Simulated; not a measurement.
**BiC3: one candidate of a structure search**

Where does this trial cell of BiC3 go when cell and atoms are let free?

Method: DFT PBE, scalar-relativistic, plane waves, PAW.

## 1. The system as given

Symmetry: P6/mmm, No. 191, hexagonal system. The conventional cell has a = 6.589 Å, b = 6.589 Å, c = 3.003 Å, α = 90.00°, β = 90.00°, γ = 120.00°. Bi (site symmetry -6m2) is surrounded by 6 C at 2.22 Å. Around C (site symmetry mm2) lie 2 C at 2.17 Å and 2 Bi at 2.22 Å.

Structure file:

```xyz
8
Lattice="6.5886 0.0000 0.0000 -3.2943 5.7059 0.0000 0.0000 0.0000 3.0026" Properties=species:S:1:pos:R:3 pbc="T T T"
Bi    0.0000    3.8039    0.0000
Bi    3.2943    1.9020    0.0000
C     4.7108    1.0841    1.5013
C     3.2943    3.5376    1.5013
C     1.8777    1.0841    1.5013
C    -1.4165    4.6218    1.5013
C     0.0000    2.1682    1.5013
C     1.4165    4.6218    1.5013
```

Recipe of the guess: 4-, 6-connected net, elements by coordination (P6/mmm, No. 191). Lengths come from tabulated atomic sizes and are only a guess.

## 2. A first look at the guess

input.yaml

```yaml
crystal:
  lattice:
    - [6.58858545, 0.0, 0.0]
    - [-3.29429272, 5.70588237, 0.0]
    - [0.0, 0.0, 3.00264184]
  atoms:
    - { symbol: Bi, position: [0.33333333, 0.66666667, 0.0] }
    - { symbol: Bi, position: [0.66666667, 0.33333333, 0.0] }
    - { symbol: C, position: [0.8099998, 0.1900002, 0.5] }
    - { symbol: C, position: [0.8099998, 0.6199996, 0.5] }
    - { symbol: C, position: [0.3800004, 0.1900002, 0.5] }
    - { symbol: C, position: [0.1900002, 0.8099998, 0.5] }
    - { symbol: C, position: [0.1900002, 0.3800004, 0.5] }
    - { symbol: C, position: [0.6199996, 0.8099998, 0.5] }
basis:
  ecutwfc: 420
kpoints:
  mp_grid: { grid: [3, 3, 6] }
hamiltonian:
  xc: pbe
scf:
  occupations: { method: gaussian, width: 0.1 }
  lower_state_search: "off"
output:
  forces: true
  stress: true
  eigenvalues: true
```

Run with:

```console
> dft run input.yaml --threads 1 --pin off --max-ram 2560MiB --backend cpu --events-out ev --progress --plain --runs-dir out
```

The program printed, cut to the lines that bear on the results:

```text
[...]
SCF converged after 6 iterations
Free energy (F): -26272.096035 eV
[...]
E sigma→0 (E₀):  -26272.081545 eV
Entropy (-TS):   -0.028980 eV (-3.623 meV/atom)
Fermi energy:    9.229730 eV
[...]
--- Forces (eV/Å), atoms counted from 1 ---
  atom   1  Bi     0.00000000    -0.00000000     0.00000000
  atom   2  Bi    -0.00000000     0.00000000     0.00000000
  atom   3  C      3.94962458    -2.28031682     0.00000000
  atom   4  C      0.00000000     4.56063363     0.00000000
  atom   5  C     -3.94962458    -2.28031681     0.00000000
  atom   6  C     -3.94962458     2.28031682     0.00000000
  atom   7  C     -0.00000000    -4.56063363     0.00000000
  atom   8  C      3.94962458     2.28031681     0.00000000
[...]
--- Stress (GPa, compression-positive) ---
      -12.421610      -0.000000       0.000000
        0.000000     -12.421610       0.000000
        0.000000       0.000000      46.359175
  P = ⅓ Tr σ = 7.1720 GPa (71.720 kbar)
--- Band table (eV; the first three rows and the last of 12) ---
[...]
```

Run time: 1.2 s. Hardware: 1 thread of AMD EPYC 9R45 (Zen 5), shared host; peak memory 0.39 GiB.

The probe gives pressure 7.2 GPa, largest force 4.56 eV/Å, gap on this mesh none (metal). A guess like this is first relaxed loosely on the coarse mesh.

## 3. Rough relaxation on the coarse mesh

input.yaml: that of step 2 with these lines changed.

```diff
@@ -27 +27,6 @@
   eigenvalues: true
+relax:
+  adjacent_minimum: "off"
+  f_tol: 0.04
+  max_steps: 70
+  cell: { stress_tol: 0.4 }
```

Run with:

```console
> dft run input.yaml --threads 1 --pin off --max-ram 2560MiB --backend cpu --events-out ev --progress --plain --runs-dir out
```

The program printed:

```text
Warning: RAYON_NUM_THREADS=1 ignored (pool sized by the plan → 1); use --threads N
Engine: dft, x86_64-unknown-linux-gnu
Pseudopotentials: kind: paw
Pseudopotential: Bi, paw, valence charge 15, recommended cutoff 420 eV (normal), Bi.paw
Pseudopotential: C, paw, valence charge 4, recommended cutoff 420 eV (normal), C.paw
Functional definition: PBE
  parameter kappa = 0.804
  parameter beta = 0.06672455060314922
  exchange = pbe_x(kappa = kappa, mu = beta*pi^2/3)
  correlation = pbe_c(beta = beta)
Crystal: 8 atoms, lattice volume = 112.880 Å³
Basis set: ecut = 420 eV, 2171 PW (Γ), exchange–correlation on 90×90×48 points (8 copies of the dense FFT grid, shifted against one another)
Bands: 35, of which v1, the nominal top of the filled ones, is band 27 counted from 1 (26 counted from 0)
Symmetry: 24 space group operations
Space group: P6/mmm (ITA 191), of the structure as read, at distance tolerance 4.8e-5 Å
k-points: 12 of 54
Non-local potential: Bi, projectors of the file, l = 0: 2, l = 1: 2, l = 2: 2, l = 3: 2
Non-local potential: C, projectors of the file, l = 0: 2, l = 1: 2, l = 2: 1
PAW form: soft (Blöchl's): semilocal exchange-correlation on the pseudo side does not see the compensation charge
PAW one-centre angular grid: Bi, 590 points (default); XC on 64 Gauss nodes
PAW one-centre angular grid: C, 110 points (default); XC on 64 Gauss nodes
Initial density: superposition of atomic densities (neutral atoms: chi_scale 0, normalization atom), corrected by the library's trained network
Initial wavefunctions: pseudopotential atomic-orbital guess
Functional: x = pbe(κ = 0.804, μ = 0.2195149727645171), c = pbe(β = 0.06672455060314922)
SCF iter   1: F=—  HF=-26272.091141 eV  |F-HF|=—  |Δ(HF+E_count)|=         —  Δρ=3.21e-3  dr2=6.32e-3  ethr=1.77e-3  ⟨swp⟩=6.4  Hψ=1866  notcnv=0  defer=2
preconditioner: auto → LDOS  [metal: Δε(μ)=0.061 eV  Ē_g=14.891 eV  σ=0.100 eV  W_gap=0.31  n_scr=32 (ndim 8)  ℏωp=25.7 eV  f_vac=0.048  D(μ)=5.84/eV (n_scr^D=68)  β→1.0]
SCF iter   2: F=—  HF=-26272.096169 eV  |F-HF|=—  |Δ(HF+E_count)|=   5.03e-3  Δρ=8.97e-4  dr2=1.42e-3  ethr=1.17e-5  ⟨swp⟩=2.1  Hψ=779  notcnv=0  defer=2
SCF iter   3: F=—  HF=-26272.096031 eV  |F-HF|=—  |Δ(HF+E_count)|=   1.38e-4  Δρ=3.73e-4  dr2=1.70e-4  ethr=2.62e-6  ⟨swp⟩=2.8  Hψ=716  notcnv=0  defer=2
SCF iter   4: F=—  HF=-26272.095994 eV  |F-HF|=—  |Δ(HF+E_count)|=   3.65e-5  Δρ=1.45e-4  dr2=3.17e-5  ethr=3.16e-7  ⟨swp⟩=2.0  Hψ=720  notcnv=0  defer=2
SCF iter   5: F=—  HF=-26272.096034 eV  |F-HF|=—  |Δ(HF+E_count)|=   3.99e-5  Δρ=1.95e-5  dr2=2.73e-7  ethr=5.86e-8  ⟨swp⟩=2.0  Hψ=696  notcnv=0  defer=2
SCF iter   6: F=-26272.096035 eV  HF=-26272.096035 eV  |F-HF|=1.50e-8  |Δ(HF+E_count)|=   4.81e-7  Δρ=4.16e-6  dr2=2.72e-8  ethr=1.85e-10  ⟨swp⟩=9.5  Hψ=2070  notcnv=0
SCF 1 converged in 6 iterations: F = -26272.096035 eV  dr2 = 2.72e-8
relax step   1: F+E_penalty+E_count = -26272.09603475 eV  Δ(F+E_penalty+E_count) = +0.000e0 eV  max|allowed force component| = 4.561e0 eV/Å  Δτ_max = 0.0000 Å  P = +7.172 GPa  Ω = 112.880 Å³  (6 SCF iters, dr2 threshold 1.00e-7 eV, accepted)
Crystal: 8 atoms, lattice volume = 112.379 Å³
Basis set: ecut = 420 eV, 2183 PW (Γ), exchange–correlation on 90×90×48 points (8 copies of the dense FFT grid, shifted against one another)
Initial density: handed on by an earlier stage of this run
Initial wavefunctions: those handed on with the density
iter 1 solved again at ethr=1.86e-4 eV; its pass at ethr=3.10e-3 eV (dr2=1.00e-1 eV) is discarded
SCF iter   1: F=—  HF=-26277.411835 eV  |F-HF|=—  |Δ(HF+E_count)|=         —  Δρ=1.29e-2  dr2=1.00e-1  ethr=1.86e-4  ⟨swp⟩=1.2  Hψ=2724  notcnv=0
preconditioner: auto → LDOS  [metal: Δε(μ)=0.043 eV  Ē_g=15.196 eV  σ=0.100 eV  W_gap=0.23  n_scr=32 (ndim 8)  ℏωp=25.7 eV  f_vac=0.024  D(μ)=2.76/eV (n_scr^D=14)  β→1.0]
SCF iter   2: F=—  HF=-26277.400644 eV  |F-HF|=—  |Δ(HF+E_count)|=   1.12e-2  Δρ=2.59e-3  dr2=6.82e-3  ethr=1.85e-4  ⟨swp⟩=2.1  Hψ=764  notcnv=0  defer=1
SCF iter   3: F=—  HF=-26277.399471 eV  |F-HF|=—  |Δ(HF+E_count)|=   1.17e-3  Δρ=5.75e-4  dr2=4.30e-4  ethr=1.26e-5  ⟨swp⟩=2.1  Hψ=741  notcnv=0  defer=1
SCF iter   4: F=—  HF=-26277.399317 eV  |F-HF|=—  |Δ(HF+E_count)|=   1.54e-4  Δρ=1.62e-4  dr2=3.12e-5  ethr=7.96e-7  ⟨swp⟩=2.0  Hψ=744  notcnv=0  defer=1
SCF iter   5: F=—  HF=-26277.399308 eV  |F-HF|=—  |Δ(HF+E_count)|=   9.06e-6  Δρ=2.92e-5  dr2=8.79e-7  ethr=5.77e-8  ⟨swp⟩=2.6  Hψ=709  notcnv=0  defer=1
SCF iter   6: F=-26277.399308 eV  HF=-26277.399308 eV  |F-HF|=2.26e-9  |Δ(HF+E_count)|=   5.32e-7  Δρ=5.09e-6  dr2=3.26e-8  ethr=1.48e-9  ⟨swp⟩=6.5  Hψ=1851  notcnv=0
SCF 2 converged in 6 iterations: F = -26277.399308 eV  dr2 = 3.26e-8
relax step   2: F+E_penalty+E_count = -26277.39930824 eV  Δ(F+E_penalty+E_count) = -5.303e0 eV  max|allowed force component| = 4.103e0 eV/Å  Δτ_max = 0.1355 Å  P = -10.953 GPa  Ω = 112.379 Å³  energy of the carried Pulay correction = +9.562e-4 eV  (6 SCF iters, dr2 threshold 8.00e-7 eV, accepted)
Crystal: 8 atoms, lattice volume = 104.662 Å³
Basis set: ecut = 420 eV, 2045 PW (Γ), exchange–correlation on 90×90×48 points (8 copies of the dense FFT grid, shifted against one another)
iter 1 solved again at ethr=1.45e-3 eV; its pass at ethr=3.10e-3 eV (dr2=7.81e-1 eV) is discarded
SCF iter   1: F=—  HF=-26284.615745 eV  |F-HF|=—  |Δ(HF+E_count)|=         —  Δρ=2.72e-2  dr2=7.94e-1  ethr=1.45e-3  ⟨swp⟩=1.2  Hψ=2726  notcnv=0
preconditioner: auto → Kerker (q_TF=auto, 2.443 Å⁻¹)  [metal: Δε(μ)=0.050 eV  Ē_g=15.992 eV  σ=0.100 eV  W_gap=0.27  n_scr=32 (ndim 8)  ℏωp=26.7 eV  f_vac=0.006  D(μ)=2.06/eV (n_scr^D=6)]
SCF iter   2: F=—  HF=-26284.444444 eV  |F-HF|=—  |Δ(HF+E_count)|=   1.71e-1  Δρ=1.32e-2  dr2=1.73e-1  ethr=1.45e-3  ⟨swp⟩=2.3  Hψ=563  notcnv=0
SCF iter   3: F=—  HF=-26284.399256 eV  |F-HF|=—  |Δ(HF+E_count)|=   4.52e-2  Δρ=2.19e-3  dr2=3.51e-3  ethr=3.20e-4  ⟨swp⟩=2.2  Hψ=653  notcnv=0  defer=4
SCF iter   4: F=—  HF=-26284.400157 eV  |F-HF|=—  |Δ(HF+E_count)|=   9.00e-4  Δρ=4.01e-4  dr2=3.79e-4  ethr=6.50e-6  ⟨swp⟩=2.0  Hψ=630  notcnv=0  defer=5
SCF iter   5: F=—  HF=-26284.400325 eV  |F-HF|=—  |Δ(HF+E_count)|=   1.68e-4  Δρ=1.61e-4  dr2=7.91e-5  ethr=7.01e-7  ⟨swp⟩=2.1  Hψ=547  notcnv=0  defer=5
SCF iter   6: F=—  HF=-26284.400380 eV  |F-HF|=—  |Δ(HF+E_count)|=   5.48e-5  Δρ=5.62e-5  dr2=9.53e-6  ethr=1.46e-7  ⟨swp⟩=2.0  Hψ=584  notcnv=0  defer=5
SCF iter   7: F=-26284.400384 eV  HF=-26284.400384 eV  |F-HF|=1.13e-7  |Δ(HF+E_count)|=   4.44e-6  Δρ=1.90e-5  dr2=5.81e-7  ethr=1.48e-9  ⟨swp⟩=7.6  Hψ=2161  notcnv=0
SCF 3 converged in 7 iterations: F = -26284.400384 eV  dr2 = 5.81e-7
relax step   3: F+E_penalty+E_count = -26284.40038416 eV  Δ(F+E_penalty+E_count) = -7.001e0 eV  max|allowed force component| = 4.438e0 eV/Å  Δτ_max = 0.1957 Å  P = -16.512 GPa  Ω = 104.662 Å³  energy of the carried Pulay correction = +1.624e-2 eV  (7 SCF iters, dr2 threshold 8.00e-7 eV, accepted)
[... from here on, the SCF cycles and remarks between the steps are left out ...]
relax step   4: F+E_penalty+E_count = -26289.66211569 eV  Δ(F+E_penalty+E_count) = -5.262e0 eV  max|allowed force component| = 1.926e0 eV/Å  Δτ_max = 0.1956 Å  P = +1.771 GPa  Ω = 97.054 Å³  energy of the carried Pulay correction = +3.241e-2 eV  (8 SCF iters, dr2 threshold 8.00e-7 eV, accepted)
relax step   5: F+E_penalty+E_count = -26289.09549713 eV  Δ(F+E_penalty+E_count) = +5.666e-1 eV  max|allowed force component| = 3.845e0 eV/Å  Δτ_max = 0.1243 Å  P = +25.925 GPa  Ω = 95.023 Å³  energy of the carried Pulay correction = +3.693e-2 eV  (6 SCF iters, dr2 threshold 8.00e-7 eV, rejected (line search))
relax step   6: F+E_penalty+E_count = -26290.04890071 eV  Δ(F+E_penalty+E_count) = -3.868e-1 eV  max|allowed force component| = 5.165e-1 eV/Å  Δτ_max = 0.0483 Å  P = +4.953 GPa  Ω = 98.258 Å³  energy of the carried Pulay correction = +2.977e-2 eV  (8 SCF iters, accepted)
relax step   7: F+E_penalty+E_count = -26290.17857944 eV  Δ(F+E_penalty+E_count) = -1.297e-1 eV  max|allowed force component| = 2.754e-2 eV/Å  Δτ_max = 0.0267 Å  P = +1.836 GPa  Ω = 102.234 Å³  energy of the carried Pulay correction = +2.127e-2 eV  (6 SCF iters, dr2 threshold 8.00e-7 eV, accepted)
relax step   8: F+E_penalty+E_count = -26290.18557774 eV  Δ(F+E_penalty+E_count) = -6.998e-3 eV  max|allowed force component| = 2.077e-2 eV/Å  Δτ_max = 0.0065 Å  P = -0.201 GPa  Ω = 104.164 Å³  energy of the carried Pulay correction = +1.726e-2 eV  (6 SCF iters, dr2 threshold 8.00e-7 eV, accepted)
relax step   9: F+E_penalty+E_count = -26290.21823376 eV  Δ(F+E_penalty+E_count) = -3.266e-2 eV  max|allowed force component| = 2.463e-2 eV/Å  Δτ_max = 0.0000 Å  P = +0.040 GPa  Ω = 104.164 Å³  stress off target by 9.11e-1 GPa  SCF on the basis re-selected at this cell (its energy is not comparable with the rows above)  (6 SCF iters)
relax step  10: F+E_penalty+E_count = -26290.21922106 eV  Δ(F+E_penalty+E_count) = -9.873e-4 eV  max|allowed force component| = 1.278e-2 eV/Å  Δτ_max = 0.0008 Å  P = +0.039 GPa  Ω = 104.223 Å³  energy of the carried Pulay correction = -1.432e-4 eV  (6 SCF iters, dr2 threshold 8.00e-7 eV, accepted)
relax step  11: F+E_penalty+E_count = -26290.21945319 eV  Δ(F+E_penalty+E_count) = -2.321e-4 eV  max|allowed force component| = 5.611e-4 eV/Å  Δτ_max = 0.0007 Å  P = +0.004 GPa  Ω = 104.325 Å³  energy of the carried Pulay correction = -3.716e-4 eV  (6 SCF iters, dr2 threshold 6.27e-7 eV, accepted)
iter 1 solved again at ethr=1.19e-7 eV; its pass at ethr=3.10e-3 eV (dr2=6.44e-5 eV) is discarded
SCF iter   1: F=—  HF=-26290.220158 eV  |F-HF|=—  |Δ(HF+E_count)|=         —  Δρ=4.50e-5  dr2=1.13e-7  ethr=1.19e-7  ⟨swp⟩=4.0  Hψ=3120  notcnv=0
SCF iter   2: F=—  HF=-26290.220171 eV  |F-HF|=—  |Δ(HF+E_count)|=   1.32e-5  Δρ=2.30e-5  dr2=2.93e-8  ethr=2.09e-10  ⟨swp⟩=3.0  Hψ=792  notcnv=0
iter 3 did not close the SCF: its close was put off for the readings that it lacked (scf_convergence_deferred on its scf_iter line)
SCF iter   3: F=-26290.220175 eV  HF=-26290.220175 eV  |F-HF|=6.84e-10  |Δ(HF+E_count)|=   4.57e-6  Δρ=8.33e-7  dr2=2.66e-10  ethr=5.42e-11  ⟨swp⟩=2.0  Hψ=623  notcnv=0
iter 4 did not close the SCF: its close was put off for the readings that it lacked (scf_convergence_deferred on its scf_iter line)
SCF iter   4: F=-26290.220175 eV  HF=-26290.220175 eV  |F-HF|=1.02e-10  |Δ(HF+E_count)|=  8.99e-10  Δρ=2.55e-7  dr2=2.08e-11  ethr=1.00e-12  ⟨swp⟩=2.1  Hψ=692  notcnv=0
iter 5 did not close the SCF: its close was put off for the readings that it lacked (scf_convergence_deferred on its scf_iter line)
SCF iter   5: F=-26290.220175 eV  HF=-26290.220175 eV  |F-HF|=7.28e-12  |Δ(HF+E_count)|=  1.09e-10  Δρ=2.56e-8  dr2=4.20e-13  ethr=1.00e-12  ⟨swp⟩=1.3  Hψ=424  notcnv=0
iter 6 did not close the SCF: its close was put off for the readings that it lacked (scf_convergence_deferred on its scf_iter line)
SCF iter   6: F=-26290.220175 eV  HF=-26290.220175 eV  |F-HF|=1.82e-11  |Δ(HF+E_count)|=  3.64e-12  Δρ=6.49e-9  dr2=4.76e-14  ethr=1.00e-12  ⟨swp⟩=1.0  Hψ=420  notcnv=0
SCF iter   7: F=-26290.220175 eV  HF=-26290.220175 eV  |F-HF|=7.28e-12  |Δ(HF+E_count)|=  1.09e-11  Δρ=2.38e-9  dr2=6.11e-15  ethr=1.00e-12  ⟨swp⟩=1.2  Hψ=891  notcnv=0
SCF 12 converged in 7 iterations: F = -26290.220175 eV  dr2 = 6.11e-15
relax step  12: F+E_penalty+E_count = -26290.22017550 eV  Δ(F+E_penalty+E_count) = -7.223e-4 eV  max|allowed force component| = 3.456e-4 eV/Å  Δτ_max = 0.0000 Å  P = +0.012 GPa  Ω = 104.325 Å³  stress off target by 3.33e-2 GPa  SCF on the basis re-selected at this cell (its energy is not comparable with the rows above)  (7 SCF iters)
basis re-selected at this cell: Δ(F+E_penalty+E_count) = -7.223e-4 eV, ΔP = +0.008 GPa vs the last step (what re-selecting the basis moved, of the pressure what is left beyond the Pulay correction that the steps carried, after the strain that the cell walked since its last selection, with what the two solves' SCF thresholds leave and, on support functions, any second-order correction that the steps lacked; it is no measure of the basis error at this ecutwfc). This SCF's stress stands 3.33e-2 GPa from its target on what of the cell is left free (relax.cell.stress_tol is 4.00e-1 GPa) and its largest allowed force component is 3.46e-4 eV/Å (relax.f_tol is 4.00e-2 eV/Å): within both
SCF converged after 7 iterations
Free energy (F): -26290.220175 eV
Harris-Foulkes:  -26290.220175 eV  (|F-HF|=7.28e-12)
Internal energy: -26290.216843 eV  (E = F + TS)
E sigma→0 (E₀):  -26290.218509 eV
Entropy (-TS):   -0.003333 eV (-0.417 meV/atom)
Fermi energy:    10.842497 eV
--- Per-component energies (eV) ---
  E_band       = -125.400604
  E_kinetic    = 1133.278540
  E_local      = -3329.205198  (includes V_loc(G=0)·N_el)
  E_nonlocal   = 1286.283059
  E_hartree    = 1018.281492
  E_xc         = -587.968149
  E_vxc        = -641.705596  (∫ρ·V_xc dr)
  E_paw        = -21920.311075  (= ΣΔE_a)
  E_vpaw       = -610.613528  (= ΣTr[D̂ρ^β])
  E_aug_tail   = -0.000864  (compensation charges beyond the density's cutoff)
  E_ewald      = -3890.574647
  E_smearing   = -0.003333  (= −TS)
  E_closure    = -0.000000  (closes the sum)
  Σ components = -26290.220175   (vs F -26290.220175, Δ=0.00e0)
--- Forces (eV/Å), atoms counted from 1 ---
  atom   1  Bi     0.00000000    -0.00000000     0.00000000
  atom   2  Bi     0.00000000     0.00000000     0.00000000
  atom   3  C     -0.00029930     0.00017280     0.00000000
  atom   4  C     -0.00000000    -0.00034561     0.00000000
  atom   5  C      0.00029930     0.00017280     0.00000000
  atom   6  C      0.00029930    -0.00017280     0.00000000
  atom   7  C      0.00000000     0.00034561     0.00000000
  atom   8  C     -0.00029930    -0.00017280     0.00000000
  max |Σ_I F_I| component: 2.55e-17 eV/Å
--- Stress (GPa, compression-positive) ---
        0.002027      -0.000000       0.000000
       -0.000000       0.002027       0.000000
        0.000000       0.000000       0.033327
  P = ⅓ Tr σ = 0.0125 GPa (0.125 kbar)
--- Band table (eV; the first three rows and the last of 12) ---
  k-point 0: bands = ["-12.3217", "-12.2691", "-12.2691", "-12.2549", "-12.2198", "-12.2198", "-12.1731", "-12.1731", "-12.1397", "-12.1397", "-6.8080", "-3.2834", "-3.2834", "-1.7339", "-0.3160", "0.2927", "0.2927", "3.8328", "5.8556", "7.6124", "7.6483", "7.6483", "8.4090", "8.4090", "8.8600", "8.8600", "11.4057", "13.1550", "13.1550", "13.7736", "13.7736", "13.8720", "14.4350", "15.2728", "15.2728"]
  k-point 1: bands = ["-12.2768", "-12.2671", "-12.2671", "-12.2169", "-12.2169", "-12.2068", "-12.1939", "-12.1939", "-12.1575", "-12.1575", "-6.6812", "-3.2033", "-3.2033", "-1.5661", "0.0105", "0.4497", "0.4497", "3.8616", "4.9680", "7.3619", "7.4574", "7.4574", "8.3221", "8.3221", "8.6507", "8.6507", "9.5462", "12.2648", "12.2648", "13.6963", "14.4259", "14.4259", "14.6850", "15.5457", "15.5457"]
  k-point 2: bands = ["-12.2630", "-12.2630", "-12.2351", "-12.2351", "-12.2116", "-12.2116", "-12.1924", "-12.1924", "-12.1869", "-12.1102", "-6.4059", "-3.0346", "-3.0346", "-1.1507", "0.7930", "0.7930", "0.9159", "3.5691", "3.9199", "6.4637", "6.7735", "6.7735", "6.8183", "8.0130", "8.0130", "8.7336", "8.7336", "11.4542", "11.4542", "13.0491", "15.2126", "15.2126", "15.4109", "15.7394", "15.7394"]
  k-point 11: bands = ["-12.3038", "-12.2710", "-12.2453", "-12.2453", "-12.2351", "-12.2351", "-12.2009", "-12.1613", "-12.0891", "-12.0891", "-6.1067", "-3.1588", "-3.1588", "0.2324", "0.2324", "0.9379", "0.9379", "3.6027", "3.6328", "5.5827", "5.8376", "5.8376", "7.1157", "7.1157", "9.1698", "9.9113", "9.9113", "10.4810", "11.8825", "11.8825", "12.6876", "14.7300", "14.7300", "15.7960", "15.7960"]
--- Relaxed structure (10 steps of the walk, 9 accepted, 2 SCFs on fresh bases) ---
  F+E_penalty+E_count = -26290.22017550 eV   max|allowed force component| = 3.456e-4 eV/Å   (the final SCF, on the basis selected at the relaxed cell)
  cell:  # Å, volume = 104.3252 Å³
    - [5.942904483248419, -2.603849933067747e-9, 0.0]
    - [-2.971452239369209, 5.146706256059487, 0.0]
    - [0.0, 0.0, 3.410837398485132]
  atoms:
    - { symbol: Bi, position: [0.33333333333333337, 0.6666666666666666, 0.0] }
    - { symbol: Bi, position: [0.6666666666666667, 0.3333333333333333, 0.0] }
    - { symbol: C, position: [0.8631729004160538, 0.13682709958394615, 0.4999999999999999] }
    - { symbol: C, position: [0.8631729004160538, 0.7263458008321074, 0.4999999999999999] }
    - { symbol: C, position: [0.2736541991678924, 0.13682709958394615, 0.4999999999999999] }
    - { symbol: C, position: [0.13682709958394612, 0.8631729004160539, 0.4999999999999999] }
    - { symbol: C, position: [0.13682709958394612, 0.2736541991678923, 0.4999999999999999] }
    - { symbol: C, position: [0.7263458008321075, 0.8631729004160537, 0.4999999999999999] }
```

Run time: 17 s. Hardware: 1 thread of AMD EPYC 9R45 (Zen 5), shared host; peak memory 0.41 GiB.

The steps of the relaxation:

```csv
step,energy from step 1 (eV/cell),largest force component (eV/Å),pressure (GPa),volume (Å³)
1,0.0000,4.5606,7.17,112.88
2,-5.3033,4.1028,-10.95,112.38
3,-12.3043,4.4379,-16.51,104.66
4,-17.5661,1.9263,1.77,97.05
5,-16.9995,3.8446,25.93,95.02
6,-17.9529,0.5165,4.95,98.26
7,-18.0825,0.0275,1.84,102.23
8,-18.0895,0.0208,-0.20,104.16
9,-18.1222,0.0246,0.04,104.16
10,-18.1232,0.0128,0.04,104.22
11,-18.1234,0.0006,0.00,104.33
12,-18.1241,0.0003,0.01,104.33
```

Step 1 is the start. Steps 9, 12 each repeat the geometry before them on a plane-wave basis chosen anew, so the energy can jump there without any move. Step 5 was tried and not accepted.

|  | before | after | change |
| --- | --- | --- | --- |
| a (Å) | 6.589 | 5.943 | -9.8 % |
| b (Å) | 6.589 | 5.943 | -9.8 % |
| c (Å) | 3.003 | 3.411 | +13.6 % |
| volume (Å³/atom) | 14.11 | 13.04 | -7.6 % |
| shortest distance (Å) | 2.168 | 1.408 | -35.0 % |
| space group (0.01 Å) | P6/mmm | P6/mmm | same |

Forces and stress were held to the start's 24 operations: a distortion of lower symmetry was not tested.

(Part 1 of 3 ends here.)
